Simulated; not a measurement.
**Mo2S4 sheet: relaxing cell and atoms and relaxing the atoms**

The task, for Mo2S4 sheet: 7 runs in a chain (relaxing cell and atoms and relaxing the atoms).

Program: an electronic-structure code. Level of theory: DFT PBE+D3(BJ), scalar-relativistic, plane waves, PAW. These are calculated values, not measurements.

## 1. The starting structure

The structure is trigonal, space group P-3m1 (No. 164). The conventional cell has a = 3.161 Å, b = 3.161 Å, c = 27.277 Å, α = 90.00°, β = 90.00°, γ = 120.00°. Around S (site symmetry 3m) lie 3 Mo at 2.40 Å. Mo (site symmetry 3m) has 6 S at 2.40 Å as nearest neighbours.

Structure file:

```cif
data_structure
_symmetry_space_group_name_H-M 'P 1'
_symmetry_Int_Tables_number 1
_cell_length_a 3.1610
_cell_length_b 3.1610
_cell_length_c 27.2770
_cell_angle_alpha 90.000
_cell_angle_beta 90.000
_cell_angle_gamma 120.000
_cell_volume 236.03
loop_
_atom_site_label
_atom_site_type_symbol
_atom_site_fract_x
_atom_site_fract_y
_atom_site_fract_z
_atom_site_occupancy
S1 S 0.66667 0.33333 0.32995 1
Mo1 Mo 0.33333 0.66667 0.38732 1
S2 S 0.66667 0.33333 0.44470 1
S3 S 0.33333 0.66667 0.55530 1
Mo2 Mo 0.66667 0.33333 0.61268 1
S4 S 0.33333 0.66667 0.67005 1
```

## 2. Relaxing cell and atoms: Mo2S4 sheet, no spin

Contents of input.yaml:

```yaml
crystal:
  lattice:
    - [3.161, 0.0, 0.0]
    - [-1.5805, 2.7375063014, 0.0]
    - [0.0, 0.0, 27.277]
  atoms:
    - { symbol: S, position: [0.6666666667, 0.3333333333, 0.3299483081] }
    - { symbol: Mo, position: [0.3333333333, 0.6666666667, 0.3873226528] }
    - { symbol: S, position: [0.6666666667, 0.3333333333, 0.4446969975] }
    - { symbol: S, position: [0.3333333333, 0.6666666667, 0.5553030025] }
    - { symbol: Mo, position: [0.6666666667, 0.3333333333, 0.6126773472] }
    - { symbol: S, position: [0.3333333333, 0.6666666667, 0.6700516919] }
  periodic: [true, true, false]
scf:
  occupations: { method: gaussian, width: 0.02 }
  n_extra_bands: 6
output:
  forces: true
  stress: true
  write_density: true
  write_potential: true
  elf: true
  volumetric_format: npy
kpoints:
  mp_grid: { grid: [12, 12, 1] }
hamiltonian:
  xc: pbe
  dispersion: d3bj
relax:
  f_tol: 0.003
  max_steps: 100
  cell: { stress_2d_tol: 0.01 }
```

The run is started by

```console
$ dft run input.yaml --threads 4 --pin off --max-ram 10240MiB --backend cpu --events-out ev --progress --plain --runs-dir out
```

Standard output:

```text
Warning: crystal.periodic: the lattice vector that does not repeat stood 0.000° off the slab's normal, 27.277 Å along it as the deck builds it. The run solves the slab on a vector along the normal, 42.354 Å long, with every atom where it was (on the deck's vector they left 18.00 Å outside them, and the widest stretch free of ions among them is 3.02 Å). A fractional position that the run reports is one of the run's cell, which starts as this one, and not of the deck's: it goes into a deck with that cell's vectors. The slab on that cell runs as it stands in a deck that lists each atom with its symbol and moment, types crystal.periodic and leaves out crystal.checkpoint, crystal.saddle_side, crystal.structure_sha256, crystal.space_group, crystal.setting, crystal.reduce_to_primitive, crystal.supercell, crystal.defects and each atom's wyckoff. Where those keys changed the vectors of the plane, lay the indices of each lattice_plane and lattice_line anew on these rows. Along the normal they count this vector already. An outside_sphere can name other atoms there (type this run's as sites). In the order of the run's atom list the slab is: crystal.lattice: [[3.161, 0.0, 0.0], [-1.5805, 2.7375063014, 0.0], [0.0, -0.0, 42.353999999825206]]; position: [0.6666666666999999, 0.3333333333, 0.21249468763471793]; position: [0.3333333333, 0.6666666667, 0.24944515277114798]; position: [0.6666666666999999, 0.3333333333, 0.28639561790757806]; position: [0.3333333333, 0.6666666667, 0.3576285592684283]; position: [0.6666666666999999, 0.3333333333, 0.3945790244048583]; position: [0.3333333333, 0.6666666667, 0.43152948954128845];
Warning: RAYON_NUM_THREADS=4 ignored (pool sized by the plan → 4); use --threads N
crystal.periodic: the lattice vector that does not repeat stood 0.000° off the slab's normal, 27.277 Å along it as the deck builds it. The run solves the slab on a vector along the normal, 42.354 Å long, with every atom where it was (on the deck's vector they left 18.00 Å outside them, and the widest stretch free of ions among them is 3.02 Å). A fractional position that the run reports is one of the run's cell, which starts as this one, and not of the deck's: it goes into a deck with that cell's vectors. The slab on that cell runs as it stands in a deck that lists each atom with its symbol and moment, types crystal.periodic and leaves out crystal.checkpoint, crystal.saddle_side, crystal.structure_sha256, crystal.space_group, crystal.setting, crystal.reduce_to_primitive, crystal.supercell, crystal.defects and each atom's wyckoff. Where those keys changed the vectors of the plane, lay the indices of each lattice_plane and lattice_line anew on these rows. Along the normal they count this vector already. An outside_sphere can name other atoms there (type this run's as sites). In the order of the run's atom list the slab is: crystal.lattice: [[3.161, 0.0, 0.0], [-1.5805, 2.7375063014, 0.0], [0.0, -0.0, 42.353999999825206]]; position: [0.6666666666999999, 0.3333333333, 0.21249468763471793]; position: [0.3333333333, 0.6666666667, 0.24944515277114798]; position: [0.6666666666999999, 0.3333333333, 0.28639561790757806]; position: [0.3333333333, 0.6666666667, 0.3576285592684283]; position: [0.6666666666999999, 0.3333333333, 0.3945790244048583]; position: [0.3333333333, 0.6666666667, 0.43152948954128845];
scf.n_extra_bands = 6 over 26 filled bands (N_el = 52.0): the run solves 32 bands
Engine: dft, x86_64-unknown-linux-gnu
Pseudopotentials: kind: paw
Pseudopotential: S, paw, valence charge 6, recommended cutoff 420 eV (normal), S.paw
Pseudopotential: Mo, paw, valence charge 14, recommended cutoff 420 eV (normal), Mo.paw
Functional definition: PBE
  parameter kappa = 0.804
  parameter beta = 0.06672455060314922
  exchange = pbe_x(kappa = kappa, mu = beta*pi^2/3)
  correlation = pbe_c(beta = beta)
Crystal: 6 atoms, lattice volume = 366.500 Å³
Basis set: ecut = 420 eV, 7077 PW (Γ), exchange–correlation on 48×48×576 points (8 copies of the dense FFT grid, shifted against one another)
Bands: 32, of which v1, the nominal top of the filled ones, is band 26 counted from 1 (25 counted from 0)
Symmetry: 12 space group operations
Space group: P-3m1 (ITA 164), of the structure as read, at distance tolerance 7.2e-5 Å
k-points: 19 of 144
Non-local potential: S, projectors of the file, l = 0: 2, l = 1: 2, l = 2: 2
Non-local potential: Mo, projectors of the file, l = 0: 3, l = 1: 2, l = 2: 2, l = 3: 1
PAW form: soft (Blöchl's): semilocal exchange-correlation on the pseudo side does not see the compensation charge
PAW one-centre angular grid: S, 110 points (default); XC on 64 Gauss nodes
PAW one-centre angular grid: Mo, 590 points (default); XC on 64 Gauss nodes
Initial density: superposition of atomic densities (neutral atoms: chi_scale 0, normalization atom), corrected by the library's trained network
Initial wavefunctions: pseudopotential atomic-orbital guess
Functional: x = pbe(κ = 0.804, μ = 0.2195149727645171), c = pbe(β = 0.06672455060314922)
SCF iter   1: F=—  HF=-13527.786169 eV  |F-HF|=—  |Δ(HF+E_count)|=         —  Δρ=3.15e-3  dr2=7.86e-2  ethr=1.77e-3  ⟨swp⟩=15.3  Hψ=4833  notcnv=0
preconditioner: auto → Resta (q_TF=auto, 1.970 Å⁻¹)  ε∞=3.3  [insulator: Δε(μ)=1.254 eV  Ē_g=7.754 eV  σ=0.020 eV  W_gap=1.00  n_scr=26 (ndim 8)  ℏωp=11.6 eV  f_vac=0.694  D(μ)=0.00/eV (n_scr^D=0)  ε∞_Penn≈3.3  vacuum switching on, ρ_ref=4.4e-3 e/Å³]
SCF iter   2: F=—  HF=-13527.797305 eV  |F-HF|=—  |Δ(HF+E_count)|=   1.11e-2  Δρ=2.24e-3  dr2=8.01e-2  ethr=1.51e-4  ⟨swp⟩=4.4  Hψ=1497  notcnv=0  defer=26
SCF iter   3: F=—  HF=-13527.792642 eV  |F-HF|=—  |Δ(HF+E_count)|=   4.66e-3  Δρ=1.23e-3  dr2=1.97e-3  ethr=1.51e-4  ⟨swp⟩=2.6  Hψ=900  notcnv=0  defer=26
SCF iter   4: F=—  HF=-13527.795923 eV  |F-HF|=—  |Δ(HF+E_count)|=   3.28e-3  Δρ=2.46e-4  dr2=5.26e-4  ethr=3.79e-6  ⟨swp⟩=3.4  Hψ=1523  notcnv=0  defer=26
SCF iter   5: F=—  HF=-13527.795884 eV  |F-HF|=—  |Δ(HF+E_count)|=   3.83e-5  Δρ=1.03e-4  dr2=1.00e-4  ethr=1.01e-6  ⟨swp⟩=3.1  Hψ=1164  notcnv=0  defer=26
SCF iter   6: F=—  HF=-13527.795874 eV  |F-HF|=—  |Δ(HF+E_count)|=   1.04e-5  Δρ=4.49e-5  dr2=7.58e-6  ethr=1.93e-7  ⟨swp⟩=3.1  Hψ=1026  notcnv=0  defer=26
SCF iter   7: F=—  HF=-13527.795878 eV  |F-HF|=—  |Δ(HF+E_count)|=   4.35e-6  Δρ=2.47e-5  dr2=7.25e-6  ethr=1.46e-8  ⟨swp⟩=3.2  Hψ=1391  notcnv=0  defer=26
SCF iter   8: F=—  HF=-13527.795877 eV  |F-HF|=—  |Δ(HF+E_count)|=   9.07e-7  Δρ=1.01e-5  dr2=1.36e-6  ethr=1.39e-8  ⟨swp⟩=1.9  Hψ=844  notcnv=0  defer=26
SCF iter   9: F=-13527.795877 eV  HF=-13527.795877 eV  |F-HF|=3.49e-10  |Δ(HF+E_count)|=   7.31e-8  Δρ=1.38e-6  dr2=6.98e-9  ethr=1.92e-10  ⟨swp⟩=14.1  Hψ=7048  notcnv=0
SCF 1 converged in 9 iterations: F = -13527.795877 eV  dr2 = 6.98e-9
relax step   1: F+E_penalty+E_count = -13527.79587727 eV  Δ(F+E_penalty+E_count) = +0.000e0 eV  max|allowed force component| = 3.196e-2 eV/Å  Δτ_max = 0.0000 Å  P = -1.097 N/m  Ω = 366.500 Å³  fix = [c, alpha, beta]  reactions: c -0.000 N/m  (9 SCF iters, dr2 threshold 1.00e-7 eV, accepted)
[... from here on, the SCF cycles and remarks between the steps are left out ...]
relax step   2: F+E_penalty+E_count = -13527.78196346 eV  Δ(F+E_penalty+E_count) = +1.391e-2 eV  max|allowed force component| = 2.135e-1 eV/Å  Δτ_max = 0.1519 Å  P = +0.672 N/m  Ω = 362.345 Å³  energy of the carried Pulay correction = +1.363e-4 eV  fix = [c, alpha, beta]  (9 SCF iters, dr2 threshold 6.00e-7 eV, rejected (line search))
relax step   3: F+E_penalty+E_count = -13527.79847655 eV  Δ(F+E_penalty+E_count) = -2.599e-3 eV  max|allowed force component| = 7.925e-2 eV/Å  Δτ_max = 0.0245 Å  P = +0.749 N/m  Ω = 363.222 Å³  energy of the carried Pulay correction = +1.075e-4 eV  fix = [c, alpha, beta]  reactions: c +0.000 N/m  (15 SCF iters, accepted)
relax step   4: F+E_penalty+E_count = -13527.79949778 eV  Δ(F+E_penalty+E_count) = -1.021e-3 eV  max|allowed force component| = 3.921e-2 eV/Å  Δτ_max = 0.0184 Å  P = -0.144 N/m  Ω = 364.334 Å³  energy of the carried Pulay correction = +7.088e-5 eV  fix = [c, alpha, beta]  reactions: c -0.000 N/m  (7 SCF iters, dr2 threshold 3.92e-7 eV, accepted)
relax step   5: F+E_penalty+E_count = -13527.79964547 eV  Δ(F+E_penalty+E_count) = -1.477e-4 eV  max|allowed force component| = 1.115e-2 eV/Å  Δτ_max = 0.0080 Å  P = -0.007 N/m  Ω = 364.455 Å³  energy of the carried Pulay correction = +6.690e-5 eV  fix = [c, alpha, beta]  reactions: c -0.000 N/m  (7 SCF iters, dr2 threshold 9.61e-8 eV, accepted)
relax step   6: F+E_penalty+E_count = -13527.79966563 eV  Δ(F+E_penalty+E_count) = -2.016e-5 eV  max|allowed force component| = 1.434e-4 eV/Å  Δτ_max = 0.0009 Å  P = -0.001 N/m  Ω = 364.350 Å³  energy of the carried Pulay correction = +7.036e-5 eV  fix = [c, alpha, beta]  reactions: c -0.000 N/m  (6 SCF iters, dr2 threshold 7.77e-9 eV, accepted)
relax step   7: F+E_penalty+E_count = -13527.79959740 eV  Δ(F+E_penalty+E_count) = +6.823e-5 eV  max|allowed force component| = 1.664e-4 eV/Å  Δτ_max = 0.0000 Å  P = -0.000 N/m  Ω = 364.350 Å³  fix = [c, alpha, beta]  reactions: c -0.000 N/m  stress off target by 4.17e-4 N/m on what of the cell is left free  SCF on the basis re-selected at this cell (its energy is not comparable with the rows above)  (8 SCF iters)
basis re-selected at this cell: Δ(F+E_penalty+E_count) = +6.823e-5 eV, ΔP = +0.000 N/m vs the last step (what re-selecting the basis moved, of the pressure what is left beyond the Pulay correction that the steps carried, after the strain that the cell walked since its last selection, with what the two solves' SCF thresholds leave and, on support functions, any second-order correction that the steps lacked; it is no measure of the basis error at this ecutwfc). This SCF's stress stands 4.17e-4 N/m from its target on what of the cell is left free (relax.cell.stress_2d_tol is 1.00e-2 N/m) and its largest allowed force component is 1.66e-4 eV/Å (relax.f_tol is 3.00e-3 eV/Å): within both
SCF converged after 8 iterations
Free energy (F): -13527.799597 eV
Harris-Foulkes:  -13527.799597 eV  (|F-HF|=2.73e-10)
Internal energy: -13527.799597 eV  (E = F + TS)
E sigma→0 (E₀):  -13527.799597 eV
Fermi energy:    -4.818789 eV
--- Per-component energies (eV) ---
  E_band       = -1152.437785
  E_kinetic    = 1313.423196
  E_local      = -198207.566505  (includes V_loc(G=0)·N_el)
  E_nonlocal   = 398.409538
  E_hartree    = 98230.405483
  E_xc         = -757.548459
  E_vxc        = -810.729142  (∫ρ·V_xc dr)
  E_paw        = -8803.142938  (= ΣΔE_a)
  E_vpaw       = -306.785775  (= ΣTr[D̂ρ^β])
  E_aug_tail   = 0.000080  (compensation charges beyond the density's cutoff)
  E_ewald      = 94300.472393
  E_disp       = -2.252384  (pairwise vdW)
  E_smearing   = -0.000000  (= −TS)
  E_closure    = -0.000000  (closes the sum)
  Σ components = -13527.799597   (vs F -13527.799597, Δ=0.00e0)
--- Forces (eV/Å), atoms counted from 1 ---
  atom   1  S      0.00000000     0.00000000    -0.00016644
  atom   2  Mo    -0.00000000     0.00000000     0.00012807
  atom   3  S      0.00000000     0.00000000    -0.00011416
  atom   4  S      0.00000000    -0.00000000     0.00011416
  atom   5  Mo     0.00000000     0.00000000    -0.00012807
  atom   6  S      0.00000000    -0.00000000     0.00016644
  max |Σ_I F_I| component: 3.47e-18 eV/Å
--- 2D stress c σ (N/m, compression-positive) ---
       -0.000417      -0.000000      -0.000000
       -0.000000      -0.000417       0.000000
       -0.000000       0.000000      -0.000000
  P = ½ c Tr σ = -0.0004 N/m
--- Band table (eV; the first three rows and the last of 19) ---
  k-point 0: bands = ["-66.7511", "-66.7511", "-40.9101", "-40.9100", "-40.6675", "-40.6675", "-40.6675", "-40.6675", "-20.2175", "-20.0421", "-18.9386", "-18.6740", "-11.9617", "-11.3589", "-8.5081", "-8.5081", "-8.4996", "-8.4996", "-8.3510", "-7.3916", "-7.3916", "-7.3621", "-7.3621", "-7.2070", "-6.1878", "-5.4236", "-3.1042", "-3.1042", "-3.0805", "-3.0805", "-2.8995", "-2.8995"]
[... 3 lines left out ...]
--- Relaxed structure (6 steps of the walk, 5 accepted, 1 SCFs on fresh bases) ---
  F+E_penalty+E_count = -13527.79959740 eV   max|allowed force component| = 1.664e-4 eV/Å   (the final SCF, on the basis selected at the relaxed cell)
  cell:  # Å, volume = 364.3503 Å³
    - [3.1517157174551103, -8.861401135997074e-37, -2.9255474589662175e-84]
    - [-1.5758578587275551, 2.7294658768228235, 4.425159212357731e-84]
    - [-3.9199189204586405e-83, 4.583327339843719e-83, 42.353999999825206]
  atoms:
    - { symbol: S, position: [0.6666666666666665, 0.3333333333333333, 0.21348081511790568] }
    - { symbol: Mo, position: [0.3333333333333333, 0.6666666666666666, 0.2504922313115482] }
    - { symbol: S, position: [0.6666666666666665, 0.3333333333333333, 0.2874670350473415] }
    - { symbol: S, position: [0.3333333333333333, 0.6666666666666666, 0.3565571421286648] }
    - { symbol: Mo, position: [0.6666666666666665, 0.3333333333333333, 0.393531945864458] }
    - { symbol: S, position: [0.3333333333333333, 0.6666666666666666, 0.4305433620581006] }
```

Run time: 99 s. Hardware: 4 threads of Intel Xeon Platinum 8259CL at 2.50GHz (Skylake/Cascade Lake), shared host; peak memory 0.9 GiB.

The steps of the relaxation:

```
step  E - E(step 1) (eV/cell)  largest force component (eV/Å)  pressure (GPa)  volume (Å³)
   1                   0.0000                          0.0320             n/a       366.50
   2                   0.0139                          0.2135             n/a       362.35
   3                  -0.0026                          0.0792             n/a       363.22
   4                  -0.0036                          0.0392             n/a       364.33
   5                  -0.0038                          0.0112             n/a       364.46
   6                  -0.0038                          0.0001             n/a       364.35
   7                  -0.0037                          0.0002             n/a       364.35
```

Step 1 is the start. Step 7 repeats the geometry before it on a plane-wave basis chosen anew for that cell, so its energy need not be comparable with the rows above. Step 2 was tried and not accepted.

|  | before | after | change |
| --- | --- | --- | --- |
| a (Å) | 3.161 | 3.152 | -0.3 % |
| b (Å) | 3.161 | 3.152 | -0.3 % |
| shortest distance (Å) | 2.404 | 2.401 | -0.1 % |
| space group (0.01 Å) | P-3m1 | P-3m1 | same |

Forces and stress were held to the start's 12 operations: a distortion of lower symmetry was not tested.

Density in a lattice plane of the grid's cell (edges 3.15 and 42.35 Å, at 0.333 of the third edge), which holds S and Mo.

Values in e/Å³, 12 rows by 6 columns:
```
0.00 0.00 0.00 0.00 0.00 0.00
0.00 0.00 0.00 0.00 0.00 0.00
0.00 0.00 0.00 0.00 0.00 0.00
0.00 0.00 0.00 0.00 0.00 0.00
0.00 0.00 0.00 0.00 0.00 0.00
0.00 0.00 0.00 0.00 0.00 0.00
0.42 0.47 0.43 0.49 0.74 0.49
0.10 0.14 0.11 0.06 0.04 0.05
0.51 1.02 0.58 0.27 0.24 0.27
0.01 0.00 0.01 0.01 0.01 0.01
0.00 0.00 0.00 0.00 0.00 0.00
0.00 0.00 0.00 0.00 0.00 0.00
```
Columns run along the first of these edges and rows up along the second, over one cell in 6 and 12 even steps from the bottom left corner. Atoms in the plane (fractional): S at (0.67, 0.21), S at (0.67, 0.29), Mo at (0.67, 0.39).

ELF in the same plane.

Ten even steps from '0' (0.00) to '9' (0.90):
```
000000
000000
000000
000000
000000
000000
000000
000000
000000
000000
686101
232867
787312
716999
242111
706999
000000
000000
000000
000000
```
Columns run along the first of these edges and rows up along the second, over one cell in 6 and 20 even steps from the bottom left corner. Atoms in the plane (fractional): S at (0.67, 0.21), S at (0.67, 0.29), Mo at (0.67, 0.39).

Both are smooth fields of the valence electrons: close to the nuclei they are not physical.

The highest ELF values outside the cores: 0.96 beside S, off the lines to its neighbours, 1.0 Å from S; 0.86 on the S–Mo line, 0.8 Å from S; 0.46 between the atoms, 1.8 Å from Mo.

## 3. Relaxing the atoms

It takes the final geometry of step 2: the cell is strained.

Contents of input.yaml:

```yaml
crystal:
  lattice:
    - [3.0886814031, 0.0, 0.0]
    - [-1.5443407016, 2.7294658768, 0.0]
    - [0.0, 0.0, 42.3539999998]
  atoms:
    - { symbol: S, position: [0.6666666667, 0.3333333333, 0.2134808151] }
    - { symbol: Mo, position: [0.3333333333, 0.6666666667, 0.2504922313] }
    - { symbol: S, position: [0.6666666667, 0.3333333333, 0.287467035] }
    - { symbol: S, position: [0.3333333333, 0.6666666667, 0.3565571421] }
    - { symbol: Mo, position: [0.6666666667, 0.3333333333, 0.3935319459] }
    - { symbol: S, position: [0.3333333333, 0.6666666667, 0.4305433621] }
  periodic: [true, true, false]
scf:
  occupations: { method: gaussian, width: 0.02 }
  n_extra_bands: 6
output:
  forces: true
  stress: false
kpoints:
  mp_grid: { grid: [12, 12, 1] }
hamiltonian:
  xc: pbe
  dispersion: d3bj
relax:
  f_tol: 0.003
  max_steps: 100
```

The run is started by

```console
$ dft run input.yaml --threads 4 --pin off --max-ram 10240MiB --backend cpu --events-out ev --progress --plain --runs-dir out
```

Standard output, shortened:

```text
Warning: RAYON_NUM_THREADS=4 ignored (pool sized by the plan → 4); use --threads N
scf.n_extra_bands = 6 over 26 filled bands (N_el = 52.0): the run solves 32 bands
[...]
[... 4 set-up lines as earlier in the session ...]
[...]
Crystal: 6 atoms, lattice volume = 357.063 Å³
[...]
  atoms:
    - { symbol: S, position: [0.6650468706158239, 0.3300937412316476, 0.21296471785082463] }
    - { symbol: Mo, position: [0.33288775099435747, 0.6657755019887152, 0.2502304185355901] }
    - { symbol: S, position: [0.6650312015393121, 0.33006240307862406, 0.28746056186151886] }
    - { symbol: S, position: [0.3349687984606879, 0.669937596921376, 0.35656361530514774] }
    - { symbol: Mo, position: [0.6671122490056425, 0.3342244980112849, 0.3937937586310765] }
    - { symbol: S, position: [0.3349531293841761, 0.6699062587683524, 0.43105945931584205] }
```

It took 2 min on 4 threads of Intel Xeon Platinum 8259CL at 2.50GHz (Skylake/Cascade Lake), shared host; peak memory 0.96 GiB.

Step by step:

| step | E - E(step 1) (eV/cell) | largest force component (eV/Å) |
| --- | --- | --- |
| 1 | 0.0000 | 0.2114 |
| 2 | -0.0048 | 0.0797 |
| 3 | -0.0051 | 0.0100 |
| 4 | -0.0054 | 0.0038 |
| 5 | -0.0050 | 0.1155 |
| 6 | -0.0054 | 0.0004 |

Step 1 is the start. Step 5 was tried and not accepted.

## 4. Relaxing the atoms

It takes the final geometry of step 2: the cell is strained.

Edit input.yaml of step 3 so:

```diff
@@ -2,4 +2,4 @@
   lattice:
-    - [3.0886814031, 0.0, 0.0]
-    - [-1.5443407016, 2.7294658768, 0.0]
+    - [3.1201985603, 0.0, 0.0]
+    - [-1.5600992801, 2.7294658768, 0.0]
     - [0.0, 0.0, 42.3539999998]
```

The run is started by

```console
$ dft run input.yaml --threads 4 --pin off --max-ram 10240MiB --backend cpu --events-out ev --progress --plain --runs-dir out
```

Standard output, shortened:

```text
Warning: RAYON_NUM_THREADS=4 ignored (pool sized by the plan → 4); use --threads N
scf.n_extra_bands = 6 over 26 filled bands (N_el = 52.0): the run solves 32 bands
[...]
[... 4 set-up lines as earlier in the session ...]
[...]
Crystal: 6 atoms, lattice volume = 360.707 Å³
[...]
  atoms:
    - { symbol: S, position: [0.6658227071288431, 0.33164541425768607, 0.2131959018413768] }
    - { symbol: Mo, position: [0.33307853147768285, 0.6661570629553658, 0.25033154349826775] }
    - { symbol: S, position: [0.6658145892285994, 0.3316291784571988, 0.28743455408068297] }
    - { symbol: S, position: [0.3341854107714005, 0.6683708215428013, 0.3565896230859837] }
    - { symbol: Mo, position: [0.6669214685223172, 0.3338429370446343, 0.39369263366839885] }
    - { symbol: S, position: [0.334177292871157, 0.6683545857423141, 0.43082827532528983] }
```

It took 77 s on 4 threads of Intel Xeon Platinum 8259CL at 2.50GHz (Skylake/Cascade Lake), shared host; peak memory 0.97 GiB.

The steps of the relaxation:

| step | E - E(step 1) (eV/cell) | largest force component (eV/Å) |
| --- | --- | --- |
| 1 | 0.0000 | 0.1036 |
| 2 | -0.0011 | 0.0426 |
| 3 | -0.0012 | 0.0054 |
| 4 | -0.0013 | 0.0028 |

Step 1 is the start.

(Continued in part 2 of 3.)
